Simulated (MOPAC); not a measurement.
# AlSiH3Br2O (SMILES [SiH3][O][Al]([Br])[Br]) at 5 levels

Aim: a comparison of 5 runs (MNDO, PM3, PM6, PM6-D3H4, PM7) of AlSiH3Br2O. 

The results are computed with MOPAC 23.2.5.

7 further runs of the same task are left out: 2 that didn't finish, 5 set aside as unsound or not needed.

## Step 1: The structure to begin with

The species is AlSiH3Br2O (8 atoms), meant as a singlet with charge 0. SMILES: `[SiH3][O][Al]([Br])[Br]`. Geometry: a rough force-field guess.

Bond lengths: Si1–O2 1.776 Å, O2–Al3 1.847 Å, Al3–Br4 2.286 Å, Al3–Br5 2.402 Å, Si1–H6 1.455 Å, Si1–H7 1.448 Å, Si1–H8 1.447 Å. Angles: Si1–O2–Al3 105.7°, O2–Al3–Br4 122.1°, O2–Al3–Br5 118.9°, Br4–Al3–Br5 118.8°, O2–Si1–H6 105.9°, O2–Si1–H7 109.7°, O2–Si1–H8 107.1°, H6–Si1–H7 111.5°, H6–Si1–H8 110.2°, H7–Si1–H8 112.1°.

## Step 2: Energy and gradient at MNDO (run 1)

File albr2h3osi.mop:

```
MNDO 1SCF BONDS DISP GRADIENTS AUX(PRECISION=6) THREADS=1
AlBr2H3OSi

Si 0.113000 1 -0.747700 1 1.127600 1
O -0.441200 1 0.891800 1 0.727500 1
Al -0.245400 1 1.054700 1 -1.102100 1
Br -1.893500 1 0.437300 1 -2.561100 1
Br 1.872500 1 1.769200 1 -1.982500 1
H -0.085000 1 -0.897700 1 2.561700 1
H 1.507500 1 -0.893300 1 0.765900 1
H -0.735600 1 -1.671400 1 0.407100 1
```

Started as:

```sh
$ mopac albr2h3osi.mop
```

albr2h3osi.out:

```text
MOPAC v23.2.5
MNDO CALCULATION RESULTS
[...]
           Empirical Formula: H3 O Si Al Br2  =     8 atoms
      MOLECULAR POINT GROUP   :   Cs
[...]
     SCF FIELD WAS ACHIEVED
[...]
                              SUM =       -103.46133 KCAL/MOL = FINAL HEAT OF FORMATION
          TOTAL ENERGY            =      -1198.58697 EV
          ELECTRONIC ENERGY       =      -2793.08471 EV
          CORE-CORE REPULSION     =       1594.49773 EV
          COSMO AREA              =        170.29 SQUARE ANGSTROMS
          COSMO VOLUME            =        172.91 CUBIC ANGSTROMS
          GRADIENT NORM           =        175.25080          =       61.96051 PER ATOM
          IONIZATION POTENTIAL    =         11.443288 EV
          HOMO LUMO ENERGIES (EV) =        -11.443 -2.234
          NO. OF FILLED LEVELS    =         15
          MOLECULAR WEIGHT        =        233.8981         POINT GROUP:  Cs
[...]
                             CARTESIAN COORDINATES
   1   Si        0.113000000    -0.747700000     1.127600000
   2    O       -0.441200000     0.891800000     0.727500000
   3   Al       -0.245400000     1.054700000    -1.102100000
   4   Br       -1.893500000     0.437300000    -2.561100000
   5   Br        1.872500000     1.769200000    -1.982500000
   6    H       -0.085000000    -0.897700000     2.561700000
   7    H        1.507500000    -0.893300000     0.765900000
   8    H       -0.735600000    -1.671400000     0.407100000
           Empirical Formula: H3 O Si Al Br2  =     8 atoms
      MOLECULAR POINT GROUP   :   Cs
[...]
              NET ATOMIC CHARGES AND DIPOLE CONTRIBUTIONS
  ATOM NO.   TYPE          CHARGE      No. of ELECS.   s-Pop       p-Pop
    1         Si           1.474592        2.5254     1.04775     1.47766
    2          O          -0.714848        6.7148     1.86398     4.85087
    3         Al           0.932246        2.0678     0.90716     1.16060
    4         Br          -0.315224        7.3152     1.99182     5.32341
    5         Br          -0.355346        7.3553     1.99388     5.36147
    6          H          -0.321076        1.3211     1.32108
    7          H          -0.344836        1.3448     1.34484
    8          H          -0.355508        1.3555     1.35551
 DIPOLE           X         Y         Z       TOTAL
 POINT-CHG.    -0.222    -1.599     1.901     2.494
 HYBRID        -0.064     0.281    -0.085     0.301
 SUM           -0.287    -1.318     1.816     2.262
[...]
 * JOB ENDED NORMALLY *
[...]
```

Run time: 0.04 s. Hardware: 1 thread of Arm Neoverse N1, shared host.

## Step 3: Energy and gradient at PM3 (run 2)

File job.mop:

```
DISP BONDS GRADIENTS 1SCF PM3 AUX(PRECISION=6) T=10M THREADS=1
AlBr2H3OSi gradient

Si     0.113000 +1    -0.747700 +1     1.127600 +1
O     -0.441200 +1     0.891800 +1     0.727500 +1
Al    -0.245400 +1     1.054700 +1    -1.102100 +1
Br    -1.893500 +1     0.437300 +1    -2.561100 +1
Br     1.872500 +1     1.769200 +1    -1.982500 +1
H     -0.085000 +1    -0.897700 +1     2.561700 +1
H      1.507500 +1    -0.893300 +1     0.765900 +1
H     -0.735600 +1    -1.671400 +1     0.407100 +1
```

Started as:

```sh
$ mopac job.mop
```

job.out:

```text
MOPAC v23.2.5
PM3 CALCULATION RESULTS
[...]
           Empirical Formula: H3 O Si Al Br2  =     8 atoms
      MOLECULAR POINT GROUP   :   Cs
[...]
     SCF FIELD WAS ACHIEVED
[...]
                              SUM =       -120.61140 KCAL/MOL = FINAL HEAT OF FORMATION
          TOTAL ENERGY            =      -1173.35230 EV
          ELECTRONIC ENERGY       =      -2681.70913 EV
          CORE-CORE REPULSION     =       1508.35684 EV
          COSMO AREA              =        170.29 SQUARE ANGSTROMS
          COSMO VOLUME            =        172.91 CUBIC ANGSTROMS
          GRADIENT NORM           =        170.19382          =       60.17260 PER ATOM
          IONIZATION POTENTIAL    =         11.005111 EV
          HOMO LUMO ENERGIES (EV) =        -11.005 -3.349
          NO. OF FILLED LEVELS    =         15
          MOLECULAR WEIGHT        =        233.8981         POINT GROUP:  Cs
[...]
                             CARTESIAN COORDINATES
   1   Si        0.113000000    -0.747700000     1.127600000
   2    O       -0.441200000     0.891800000     0.727500000
   3   Al       -0.245400000     1.054700000    -1.102100000
   4   Br       -1.893500000     0.437300000    -2.561100000
   5   Br        1.872500000     1.769200000    -1.982500000
   6    H       -0.085000000    -0.897700000     2.561700000
   7    H        1.507500000    -0.893300000     0.765900000
   8    H       -0.735600000    -1.671400000     0.407100000
           Empirical Formula: H3 O Si Al Br2  =     8 atoms
      MOLECULAR POINT GROUP   :   Cs
[...]
              NET ATOMIC CHARGES AND DIPOLE CONTRIBUTIONS
  ATOM NO.   TYPE          CHARGE      No. of ELECS.   s-Pop       p-Pop
    1         Si           0.747913        3.2521     0.89247     2.35961
    2          O          -0.521453        6.5215     1.81125     4.71020
    3         Al           1.030732        1.9693     0.57870     1.39056
    4         Br          -0.421347        7.4213     1.81710     5.60425
    5         Br          -0.437495        7.4375     1.85017     5.58732
    6          H          -0.108167        1.1082     1.10817
    7          H          -0.140881        1.1409     1.14088
    8          H          -0.149302        1.1493     1.14930
 DIPOLE           X         Y         Z       TOTAL
 POINT-CHG.    -0.255    -2.031     3.980     4.476
 HYBRID        -0.081     0.332    -0.385     0.515
 SUM           -0.337    -1.700     3.595     3.991
[...]
 * JOB ENDED NORMALLY *
[...]
```

Wall time 0.04 s (1 thread of Arm Neoverse N1, shared host).

Runs 3 to 4 aren't shown in full; the table further down has their settings and results.

## Step 4: Energy and forces at PM7 (run 5)

File job.mop:

```
PM7 1SCF DISP GRADIENTS BONDS AUX(PRECISION=9) THREADS=1
AlBr2H3OSi, PM7

Si 0.113000 1 -0.747700 1 1.127600 1
O -0.441200 1 0.891800 1 0.727500 1
Al -0.245400 1 1.054700 1 -1.102100 1
Br -1.893500 1 0.437300 1 -2.561100 1
Br 1.872500 1 1.769200 1 -1.982500 1
H -0.085000 1 -0.897700 1 2.561700 1
H 1.507500 1 -0.893300 1 0.765900 1
H -0.735600 1 -1.671400 1 0.407100 1
```

Started as:

```sh
$ mopac job.mop
```

job.out:

```text
MOPAC v23.2.5
PM7 CALCULATION RESULTS
[...]
           Empirical Formula: H3 O Si Al Br2  =     8 atoms
      MOLECULAR POINT GROUP   :   Cs
[...]
     SCF FIELD WAS ACHIEVED
[...]
                              SUM =       -118.30709 KCAL/MOL = FINAL HEAT OF FORMATION
          TOTAL ENERGY            =       -950.78774 EV
          ELECTRONIC ENERGY       =      -2543.38521 EV
          CORE-CORE REPULSION     =       1592.59747 EV
          COSMO AREA              =        170.29 SQUARE ANGSTROMS
          COSMO VOLUME            =        172.91 CUBIC ANGSTROMS
          GRADIENT NORM           =        192.87603          =       68.19197 PER ATOM
          IONIZATION POTENTIAL    =         10.038293 EV
          HOMO LUMO ENERGIES (EV) =        -10.038 -1.034
          NO. OF FILLED LEVELS    =         15
          MOLECULAR WEIGHT        =        233.8981         POINT GROUP:  Cs
[...]
                             CARTESIAN COORDINATES
   1   Si        0.113000000    -0.747700000     1.127600000
   2    O       -0.441200000     0.891800000     0.727500000
   3   Al       -0.245400000     1.054700000    -1.102100000
   4   Br       -1.893500000     0.437300000    -2.561100000
   5   Br        1.872500000     1.769200000    -1.982500000
   6    H       -0.085000000    -0.897700000     2.561700000
   7    H        1.507500000    -0.893300000     0.765900000
   8    H       -0.735600000    -1.671400000     0.407100000
           Empirical Formula: H3 O Si Al Br2  =     8 atoms
      MOLECULAR POINT GROUP   :   Cs
[...]
              NET ATOMIC CHARGES AND DIPOLE CONTRIBUTIONS
  ATOM NO.   TYPE          CHARGE      No. of ELECS.   s-Pop       p-Pop       d-Pop
    1         Si           0.192251        3.8077     0.90519     2.71672     0.18584
    2          O          -0.573377        6.5734     1.74829     4.82509
    3         Al           0.477200        2.5228     0.22516     1.50269     0.79495
    4         Br          -0.079755        7.0798     1.85657     5.22150     0.00169
    5         Br          -0.200627        7.2006     1.88999     5.30925     0.00139
    6          H           0.071832        0.9282     0.92817
    7          H           0.057853        0.9421     0.94215
    8          H           0.054623        0.9454     0.94538
 DIPOLE           X         Y         Z       TOTAL
 POINT-CHG.    -0.126    -3.598     0.607     3.651
 HYBRID        -0.271     1.347     0.555     1.482
 SUM           -0.396    -2.251     1.161     2.564
[...]
 * JOB ENDED NORMALLY *
[...]
```

Wall time 1.5 s (1 thread of Arm Neoverse N1, shared host).

## Step 5: Overview of the runs

```csv
run,level,heat of formation (kcal/mol),dipole moment (D),HOMO energy (eV),LUMO energy (eV),wall time
1,MNDO,-103.46,2.26,-11.44,-2.23,0.04 s
2,PM3,-120.61,3.99,-11.01,-3.35,0.04 s
3,PM6,-155.12,1.15,-10.88,-1.35,0.06 s
4,PM6-D3H4,-155.80,1.15,-10.88,-1.35,0.06 s
5,PM7,-118.31,2.56,-10.04,-1.03,1.5 s
```

## Step 6: What came out

| quantity | value |
| --- | --- |
| run 5: total energy | -34.94080 Eh |
| run 5: dipole moment | 2.56 D |
| run 5: HOMO energy | -10.04 eV |
| run 5: LUMO energy | -1.03 eV |
| run 5: HOMO–LUMO gap | 9.00 eV |
| run 5: dispersion energy | -2.57 kJ/mol |
| run 5: heat of formation at this unrelaxed shape | -118.3 kcal/mol |
| run 5: largest force on an atom | 5.340 eV/Å |

In words: The dipole moment (its size) runs from 1.15 D (PM6) to 3.99 D (PM3). The HOMO–LUMO gap runs from 7.66 eV (PM3) to 9.54 eV (PM6). Force-field and semi-empirical energies have zeros of their own, so their totals don't compare. All runs together took 1.7 s, the longest 1.5 s.
